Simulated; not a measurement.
# BN: one candidate structure, part 2 of 2

Where does BN go from the start given, NaTl (B32) type (Fd-3m, No. 227)?

DFT r2SCAN, scalar-relativistic, plane waves, PAW. Earlier steps stand in the parts before.

## Step 4: The relaxation

input.yaml reads:

```yaml
crystal:
  lattice:
    - [0.0, 2.4137582786, 2.4137582786]
    - [2.4137582786, 0.0, 2.4137582786]
    - [2.4137582786, 2.4137582786, 0.0]
  atoms:
    - { symbol: B, position: [0.0, 0.0, 0.0] }
    - { symbol: B, position: [0.25, 0.25, 0.25] }
    - { symbol: "N", position: [0.5, 0.5, 0.5] }
    - { symbol: "N", position: [0.75, 0.75, 0.75] }
basis:
  ecutwfc: 500
kpoints:
  mp_grid: { grid: [16, 16, 16] }
hamiltonian:
  xc: r2scan
scf:
  occupations: { method: gaussian, width: 0.1 }
output:
  forces: true
  stress: true
  eigenvalues: true
relax:
  adjacent_minimum: "off"
  f_tol: 0.01
  max_steps: 80
  cell: { stress_tol: 0.05 }
```

Started as:

```sh
$ dft run input.yaml --threads 1 --pin off --max-ram 3072MiB --backend cpu --events-out ev --progress --plain --runs-dir out
```

Output:

```text
Warning: RAYON_NUM_THREADS=1 ignored (pool sized by the plan → 1); use --threads N
Engine: dft, aarch64-unknown-linux-gnu
Pseudopotentials: kind: paw
Pseudopotential: B, paw, valence charge 3, recommended cutoff 500 eV (meta_gga), B.paw
Pseudopotential: N, paw, valence charge 5, recommended cutoff 500 eV (meta_gga), N.paw
Functional definition: r2SCAN
  parameter k0 = 0.174
  parameter k1 = 0.065
  parameter a1 = 4.9479
  exchange = r2scan_x(k0 = k0, k1 = k1, a1 = a1)
  correlation = r2scan_c
Crystal: 4 atoms, lattice volume = 28.126 Å³
Basis set: ecut = 500 eV, 725 PW (Γ), exchange–correlation on 100×100×100 points (64 copies of the dense FFT grid, shifted against one another)
Bands: 12, of which v1, the nominal top of the filled ones, is band 8 counted from 1 (7 counted from 0)
Symmetry: 48 space group operations
Space group: Fd-3m (ITA 227), of the structure as read, at distance tolerance 3.0e-5 Å
k-points: 145 of 4096
Non-local potential: B, projectors of the file, l = 0: 2, l = 1: 2, l = 2: 1
Non-local potential: N, projectors of the file, l = 0: 2, l = 1: 2, l = 2: 1
PAW form: soft (Blöchl's): semilocal exchange-correlation on the pseudo side does not see the compensation charge
PAW frozen core: B, regenerated for the run's functional (the file was generated under x = pbe(κ = 0.804, μ = 0.2195149727645171), c = pbe(β = 0.06672455060314922))
PAW frozen core: N, regenerated for the run's functional (the file was generated under x = pbe(κ = 0.804, μ = 0.2195149727645171), c = pbe(β = 0.06672455060314922))
PAW one-centre angular grid: B, 302 points (default); XC on 160 Gauss nodes
PAW one-centre angular grid: N, 302 points (default); XC on 160 Gauss nodes
Initial density: superposition of atomic densities (neutral atoms: chi_scale 0, normalization atom), corrected by the library's trained network
Initial wavefunctions: pseudopotential atomic-orbital guess
Functional: x = r2scan, c = r2scan; τ floored in thin density (d = 2e-4 eV/Å³)
SCF iter   1: F=—  HF=-1069.885287 eV  |F-HF|=—  |Δ(HF+E_count)|=         —  Δρ=9.12e-3  dr2=1.83e-2  dr2_τ=6.28e-2  ethr=1.77e-3  ⟨swp⟩=5.1  Hψ=9057  notcnv=0
preconditioner: auto → none  [metal: Δε(μ)=0.025 eV  Ē_g=10.201 eV  σ=0.100 eV  W_gap=0.14  n_scr=8 (ndim 8)  ℏωp=28.0 eV  f_vac=0.000  D(μ)=1.27/eV (n_scr^D=14)  sad-step TF]
SCF iter   2: F=—  HF=-1069.981590 eV  |F-HF|=—  |Δ(HF+E_count)|=   9.63e-2  Δρ=5.52e-3  dr2=6.22e-3  dr2_τ=2.09e-4  ethr=1.15e-4  ⟨swp⟩=2.0  Hψ=4614  notcnv=0  defer=26
SCF iter   3: F=—  HF=-1069.981867 eV  |F-HF|=—  |Δ(HF+E_count)|=   2.76e-4  Δρ=4.14e-3  dr2=5.56e-3  dr2_τ=4.63e-4  ethr=3.88e-5  ⟨swp⟩=2.1  Hψ=2654  notcnv=0  defer=26
SCF iter   4: F=—  HF=-1069.981097 eV  |F-HF|=—  |Δ(HF+E_count)|=   7.70e-4  Δρ=1.26e-3  dr2=3.79e-4  dr2_τ=7.11e-6  ethr=3.48e-5  ⟨swp⟩=1.7  Hψ=2093  notcnv=0  defer=26
SCF iter   5: F=—  HF=-1069.981113 eV  |F-HF|=—  |Δ(HF+E_count)|=   1.64e-5  Δρ=5.31e-4  dr2=7.22e-5  dr2_τ=3.93e-6  ethr=2.37e-6  ⟨swp⟩=1.8  Hψ=2299  notcnv=0  defer=26
SCF iter   6: F=—  HF=-1069.981125 eV  |F-HF|=—  |Δ(HF+E_count)|=   1.24e-5  Δρ=9.92e-5  dr2=2.49e-6  dr2_τ=1.22e-7  ethr=4.51e-7  ⟨swp⟩=2.7  Hψ=2889  notcnv=0  defer=26
SCF iter   7: F=—  HF=-1069.981126 eV  |F-HF|=—  |Δ(HF+E_count)|=   5.81e-7  Δρ=2.37e-5  dr2=1.38e-7  dr2_τ=9.00e-9  ethr=1.55e-8  ⟨swp⟩=2.7  Hψ=2916  notcnv=0  defer=26
SCF iter   8: F=-1069.981126 eV  HF=-1069.981126 eV  |F-HF|=8.59e-10  |Δ(HF+E_count)|=   4.74e-8  Δρ=3.96e-6  dr2=3.94e-9  dr2_τ=2.67e-10  ethr=6.25e-10  ⟨swp⟩=4.8  Hψ=6554  notcnv=0
SCF 1 converged in 8 iterations: F = -1069.981126 eV  dr2 = 3.94e-9
relax step   1: F+E_penalty+E_count = -1069.98112608 eV  Δ(F+E_penalty+E_count) = +0.000e0 eV  max|allowed force component| = 8.095e-17 eV/Å  Δτ_max = 0.0000 Å  P = -0.458 GPa  Ω = 28.126 Å³  (8 SCF iters, dr2 threshold 1.00e-7 eV, accepted)
Crystal: 4 atoms, lattice volume = 28.086 Å³
Initial density: handed on by an earlier stage of this run
Initial wavefunctions: those handed on with the density
iter 1 solved again at ethr=2.55e-8 eV; its pass at ethr=3.10e-3 eV (dr2=4.08e-6 eV) is discarded
SCF iter   1: F=—  HF=-1069.981204 eV  |F-HF|=—  |Δ(HF+E_count)|=         —  Δρ=9.56e-5  dr2=4.20e-6  dr2_τ=1.15e-5  ethr=2.55e-8  ⟨swp⟩=2.4  Hψ=11029  notcnv=0
preconditioner: auto → none  [metal: Δε(μ)=0.023 eV  Ē_g=10.124 eV  σ=0.100 eV  W_gap=0.13  n_scr=8 (ndim 8)  ℏωp=28.0 eV  f_vac=0.000  D(μ)=1.22/eV (n_scr^D=14)]
SCF iter   2: F=—  HF=-1069.981232 eV  |F-HF|=—  |Δ(HF+E_count)|=   2.79e-5  Δρ=1.55e-4  dr2=7.05e-6  dr2_τ=8.49e-7  ethr=2.55e-8  ⟨swp⟩=2.0  Hψ=2924  notcnv=0
SCF iter   3: F=-1069.981231 eV  HF=-1069.981230 eV  |F-HF|=1.46e-7  |Δ(HF+E_count)|=   1.20e-6  Δρ=4.77e-5  dr2=3.63e-7  dr2_τ=1.13e-8  ethr=2.50e-9  ⟨swp⟩=3.0  Hψ=6935  notcnv=0
SCF 2 converged in 3 iterations: F = -1069.981231 eV  dr2 = 3.63e-7
relax step   2: F+E_penalty+E_count = -1069.98123060 eV  Δ(F+E_penalty+E_count) = -1.045e-4 eV  max|allowed force component| = 2.521e-16 eV/Å  Δτ_max = 0.0000 Å  P = -0.172 GPa  Ω = 28.086 Å³  energy of the carried Pulay correction = +2.512e-5 eV  (3 SCF iters, dr2 threshold 4.00e-7 eV, accepted)
Crystal: 4 atoms, lattice volume = 28.062 Å³
iter 1 solved again at ethr=1.36e-8 eV; its pass at ethr=3.10e-3 eV (dr2=2.18e-6 eV) is discarded
SCF iter   1: F=—  HF=-1069.981247 eV  |F-HF|=—  |Δ(HF+E_count)|=         —  Δρ=8.34e-5  dr2=2.16e-6  dr2_τ=4.61e-6  ethr=1.36e-8  ⟨swp⟩=2.4  Hψ=10881  notcnv=0
preconditioner: auto → none  [metal: Δε(μ)=0.024 eV  Ē_g=10.130 eV  σ=0.100 eV  W_gap=0.13  n_scr=8 (ndim 8)  ℏωp=28.0 eV  f_vac=0.000  D(μ)=1.22/eV (n_scr^D=14)]
SCF iter   2: F=—  HF=-1069.981259 eV  |F-HF|=—  |Δ(HF+E_count)|=   1.27e-5  Δρ=1.02e-4  dr2=2.48e-6  dr2_τ=2.69e-7  ethr=1.35e-8  ⟨swp⟩=2.0  Hψ=2918  notcnv=0
SCF iter   3: F=—  HF=-1069.981259 eV  |F-HF|=—  |Δ(HF+E_count)|=   1.90e-7  Δρ=3.93e-5  dr2=4.40e-7  dr2_τ=3.96e-8  ethr=1.35e-8  ⟨swp⟩=2.3  Hψ=2563  notcnv=0
SCF iter   4: F=—  HF=-1069.981259 eV  |F-HF|=—  |Δ(HF+E_count)|=   1.49e-7  Δρ=1.42e-5  dr2=7.53e-8  dr2_τ=1.95e-9  ethr=2.75e-9  ⟨swp⟩=2.0  Hψ=2914  notcnv=0
SCF iter   5: F=-1069.981259 eV  HF=-1069.981259 eV  |F-HF|=2.46e-10  |Δ(HF+E_count)|=   5.27e-9  Δρ=2.29e-6  dr2=1.40e-9  dr2_τ=3.54e-11  ethr=4.65e-10  ⟨swp⟩=3.8  Hψ=4898  notcnv=0
SCF 3 converged in 5 iterations: F = -1069.981259 eV  dr2 = 1.40e-9
relax step   3: F+E_penalty+E_count = -1069.98125943 eV  Δ(F+E_penalty+E_count) = -2.883e-5 eV  max|allowed force component| = 2.741e-16 eV/Å  Δτ_max = 0.0000 Å  P = -0.004 GPa  Ω = 28.062 Å³  energy of the carried Pulay correction = +4.028e-5 eV  (5 SCF iters, dr2 threshold 7.44e-8 eV, accepted)
Initial wavefunctions: pseudopotential atomic-orbital guess (no wavefunctions were taken with the density)
iter 1 solved again at ethr=1.31e-8 eV; its pass at ethr=3.10e-3 eV (dr2=2.10e-6 eV) is discarded
SCF iter   1: F=—  HF=-1069.981223 eV  |F-HF|=—  |Δ(HF+E_count)|=         —  Δρ=6.12e-6  dr2=1.94e-9  dr2_τ=3.00e-9  ethr=1.31e-8  ⟨swp⟩=3.4  Hψ=14599  notcnv=0
preconditioner: auto → none  [metal: Δε(μ)=0.024 eV  Ē_g=10.129 eV  σ=0.100 eV  W_gap=0.13  n_scr=8 (ndim 8)  ℏωp=28.0 eV  f_vac=0.000  D(μ)=1.22/eV (n_scr^D=14)]
SCF iter   2: F=—  HF=-1069.981223 eV  |F-HF|=—  |Δ(HF+E_count)|=  9.07e-10  Δρ=3.26e-6  dr2=1.03e-9  dr2_τ=2.04e-10  ethr=1.21e-11  ⟨swp⟩=2.4  Hψ=2943  notcnv=0
SCF iter   3: F=—  HF=-1069.981223 eV  |F-HF|=—  |Δ(HF+E_count)|=  4.18e-10  Δρ=2.07e-6  dr2=5.14e-10  dr2_τ=1.85e-10  ethr=6.42e-12  ⟨swp⟩=2.5  Hψ=2783  notcnv=0
SCF iter   4: F=-1069.981223 eV  HF=-1069.981223 eV  |F-HF|=2.96e-12  |Δ(HF+E_count)|=  2.05e-10  Δρ=1.89e-7  dr2=4.64e-12  dr2_τ=7.81e-13  ethr=1.00e-12  ⟨swp⟩=2.6  Hψ=6600  notcnv=0
SCF 4 converged in 4 iterations: F = -1069.981223 eV  dr2 = 4.64e-12
relax step   4: F+E_penalty+E_count = -1069.98122302 eV  Δ(F+E_penalty+E_count) = +3.642e-5 eV  max|allowed force component| = 3.469e-16 eV/Å  Δτ_max = 0.0000 Å  P = -0.005 GPa  Ω = 28.062 Å³  stress off target by 4.82e-3 GPa  SCF on the basis re-selected at this cell (its energy is not comparable with the rows above)  (4 SCF iters)
basis re-selected at this cell: Δ(F+E_penalty+E_count) = +3.642e-5 eV, ΔP = -0.001 GPa vs the last step (what re-selecting the basis moved, of the pressure what is left beyond the Pulay correction that the steps carried, after the strain that the cell walked since its last selection, with what the two solves' SCF thresholds leave and, on support functions, any second-order correction that the steps lacked; it is no measure of the basis error at this ecutwfc). This SCF's stress stands 4.82e-3 GPa from its target on what of the cell is left free (relax.cell.stress_tol is 5.00e-2 GPa) and its largest allowed force component is 3.47e-16 eV/Å (relax.f_tol is 1.00e-2 eV/Å): within both
SCF converged after 4 iterations
Free energy (F): -1069.981223 eV
Harris-Foulkes:  -1069.981223 eV  (|F-HF|=2.96e-12)
Internal energy: -1069.975127 eV  (E = F + TS)
E sigma→0 (E₀):  -1069.978175 eV
Entropy (-TS):   -0.006096 eV (-1.524 meV/atom)
Fermi energy:    10.444932 eV
--- Per-component energies (eV) ---
  E_band       = 41.708989
  E_kinetic    = 329.194707
  E_local      = -290.604957  (includes V_loc(G=0)·N_el)
  E_nonlocal   = 119.526266
  E_hartree    = 75.695770
  E_xc         = -174.423681
  E_vxc        = -243.018376  (∫ρ·V_xc dr)
  E_paw        = -413.135957  (= ΣΔE_a)
  E_vpaw       = -39.042509  (= ΣTr[D̂ρ^β])
  E_aug_tail   = 0.000023  (compensation charges beyond the density's cutoff)
  E_vtau       = 14.262319  (kinetic-family band-sum trace: ∫τ·v_τ [+ j·A + Jᵃ·Aᵃ] dr)
  E_ewald      = -716.131285
  E_core_change = -0.096013  (= ΣΔE_core)
  E_smearing   = -0.006096  (= −TS)
  E_closure    = 0.000000  (closes the sum)
  Σ components = -1069.981223   (vs F -1069.981223, Δ=0.00e0)
--- Forces (eV/Å), atoms counted from 1 ---
  atom   1  B     -0.00000000    -0.00000000    -0.00000000
  atom   2  B      0.00000000     0.00000000     0.00000000
  atom   3  N     -0.00000000    -0.00000000    -0.00000000
  atom   4  N      0.00000000     0.00000000     0.00000000
  max |Σ_I F_I| component: 2.04e-16 eV/Å
--- Stress (GPa, compression-positive) ---
       -0.004816      -0.000000      -0.000000
       -0.000000      -0.004816      -0.000000
       -0.000000      -0.000000      -0.004816
  P = ⅓ Tr σ = -0.0048 GPa (-0.048 kbar)
--- Band table (eV; the first three rows and the last of 145) ---
  k-point 0: bands = ["-10.5153", "-0.4509", "5.7739", "6.4041", "6.4041", "6.4041", "7.2332", "7.2332", "7.2332", "10.8931", "10.8931", "10.8931"]
  k-point 1: bands = ["-10.4577", "-0.5654", "5.1365", "6.1740", "6.1740", "6.2459", "7.4597", "7.4597", "8.0513", "10.8816", "10.8816", "11.0167"]
  k-point 2: bands = ["-10.2861", "-0.9067", "3.9783", "5.7936", "5.7936", "6.5233", "7.7800", "7.7800", "8.8690", "10.9209", "10.9209", "11.5066"]
  k-point 144: bands = ["-5.9108", "-5.9108", "-0.2403", "-0.2403", "6.5546", "6.5546", "8.9959", "8.9959", "12.9950", "12.9950", "14.0203", "14.0203"]
--- Relaxed structure (3 steps of the walk, 3 accepted, 1 SCFs on fresh bases) ---
  F+E_penalty+E_count = -1069.98122302 eV   max|allowed force component| = 3.469e-16 eV/Å   (the final SCF, on the basis selected at the relaxed cell)
  cell:  # Å, volume = 28.0617 Å³
    - [2.5476860164477947e-35, 2.411912654144093, 2.411912654144093]
    - [2.411912654144093, 1.8789184371302483e-34, 2.411912654144093]
    - [2.411912654144093, 2.411912654144093, 1.6241498354854689e-34]
  atoms:
    - { symbol: B, position: [-5.973836526186914e-35, 1.28619297729033e-34, 9.246460014445831e-35] }
    - { symbol: B, position: [0.25, 0.25, 0.25] }
    - { symbol: N, position: [0.5, 0.5, 0.5] }
    - { symbol: N, position: [0.75, 0.75, 0.75] }
```

Wall time 26 s (1 thread of Arm Neoverse V2, shared host); peak memory 0.41 GiB.

Step by step:

```
step  energy from step 1 (eV/cell)  largest force component (eV/Å)  pressure (GPa)  volume (Å³)
   1                        0.0000                          0.0000           -0.46        28.13
   2                       -0.0001                          0.0000           -0.17        28.09
   3                       -0.0001                          0.0000            0.00        28.06
   4                       -0.0001                          0.0000            0.00        28.06
```

Step 1 is the start. Step 4 repeats the geometry before it on a plane-wave basis chosen anew for that cell, so its energy need not be comparable with the rows above.

Lengths and angles in the start's conventional setting:

|  | before | after | change |
| --- | --- | --- | --- |
| a (Å) | 4.828 | 4.824 | -0.1 % |
| b (Å) | 4.828 | 4.824 | -0.1 % |
| c (Å) | 4.828 | 4.824 | -0.1 % |
| volume (Å³/atom) | 7.03 | 7.02 | -0.2 % |
| shortest distance (Å) | 2.090 | 2.089 | -0.1 % |
| space group (0.01 Å) | Fd-3m | Fd-3m | same |

Forces and stress were held to the start's 48 operations: a distortion of lower symmetry was not tested.

## Step 5: Variant: xc_grid 1, eigensolver.kind davidson

input.yaml reads:

```yaml
crystal:
  lattice:
    - [0.0, 2.4119126541, 2.4119126541]
    - [2.4119126541, 0.0, 2.4119126541]
    - [2.4119126541, 2.4119126541, 0.0]
  atoms:
    - { symbol: B, position: [0.0, 0.0, 0.0] }
    - { symbol: B, position: [0.25, 0.25, 0.25] }
    - { symbol: "N", position: [0.5, 0.5, 0.5] }
    - { symbol: "N", position: [0.75, 0.75, 0.75] }
basis:
  ecutwfc: 500
  xc_grid: 1
kpoints:
  mp_grid: { grid: [16, 16, 16] }
hamiltonian:
  xc: r2scan
scf:
  occupations: { method: gaussian, width: 0.1 }
  eigensolver: { kind: davidson }
output:
  forces: true
  eigenvalues: true
  stress: true
```

Started as:

```sh
$ dft run input.yaml --threads 1 --pin off --max-ram 3072MiB --backend cpu --events-out ev --progress --plain --runs-dir out
```

Output (excerpt; [...] marks lines left out):

```text
Warning: RAYON_NUM_THREADS=1 ignored (pool sized by the plan → 1); use --threads N
[...]
[... 4 set-up lines as earlier in the session ...]
[...]
Crystal: 4 atoms, lattice volume = 28.062 Å³
Basis set: ecut = 500 eV, 725 PW (Γ)
Bands: 12, of which v1, the nominal top of the filled ones, is band 8 counted from 1 (7 counted from 0)
[... 2 set-up lines as earlier in the session ...]
k-points: 145 of 4096
[...]
SCF iter   1: F=—  HF=-1069.886930 eV  |F-HF|=—  |Δ(HF+E_count)|=         —  Δρ=9.08e-3  dr2=1.84e-2  dr2_τ=6.37e-2  ethr=1.77e-3  ⟨swp⟩=4.0  Hψ=7392  notcnv=0
[...]
SCF iter   8: F=-1069.983548 eV  HF=-1069.983548 eV  |F-HF|=1.44e-9  |Δ(HF+E_count)|=   4.15e-8  Δρ=6.23e-6  dr2=1.01e-8  dr2_τ=6.88e-10  ethr=1.49e-9  ⟨swp⟩=2.9  Hψ=3228  notcnv=0
[...]
SCF converged after 8 iterations
Free energy (F): -1069.983548 eV
[...]
E sigma→0 (E₀):  -1069.980499 eV
Entropy (-TS):   -0.006098 eV (-1.525 meV/atom)
Fermi energy:    10.444836 eV
[...]
--- Forces (eV/Å), atoms counted from 1 ---
  atom   1  B      0.00000000     0.00000000     0.00000000
  atom   2  B     -0.00000000     0.00000000     0.00000000
  atom   3  N      0.00000000     0.00000000     0.00000000
  atom   4  N      0.00000000    -0.00000000     0.00000000
[...]
--- Stress (GPa, compression-positive) ---
        0.010105      -0.000000       0.000000
        0.000000       0.010105      -0.000000
        0.000000      -0.000000       0.010105
  P = ⅓ Tr σ = 0.0101 GPa (0.101 kbar)
--- Band table (eV; the first three rows and the last of 145) ---
  k-point 0: bands = ["-10.5147", "-0.4526", "5.7736", "6.4057", "6.4057", "6.4057", "7.2331", "7.2331", "7.2331", "10.8928", "10.8928", "10.8928"]
[...]
```

Wall time 8.8 s (1 thread of Arm Neoverse V2, shared host); peak memory 0.3 GiB.

```csv
run,ending,energy change,pressure (GPa),gap (eV),force (eV/Å),cycles,time
step 4,converged,0,0.0,0.00,0.00,-,26 s
variant,converged,-0.6 meV/atom,0.0,0.00,0.00,8,8.8 s
```

Changing the numerical grids and solver moves the energy by -0.6 meV/atom.

## Step 6: Results

This closing draws on all 2 parts. Changes of volume or cell count from the first structure of part 1.

Formation energies count from the elements, computed with the same settings in runs not shown here.

| quantity | value |
| --- | --- |
| cell (conventional) | a = 4.824 Å, b = 4.824 Å, c = 4.824 Å, α = 90.00°, β = 90.00°, γ = 90.00° |
| space group | Fd-3m (No. 227) |
| volume | 7.02 Å³/atom |
| gap on the mesh | none (metal) |
| formation energy from the elements | +3.188 eV/atom |

What this shows: The space group stayed Fd-3m, and from the first guess the volume went from 9.52 to 7.02 Å³/atom. The formation energy of +3.19 eV/atom is positive, so the elements lie lower than this structure; another structure of the compound can lie lower. The final runs have no spin polarisation, so no magnetic state was tried and one may lie lower.
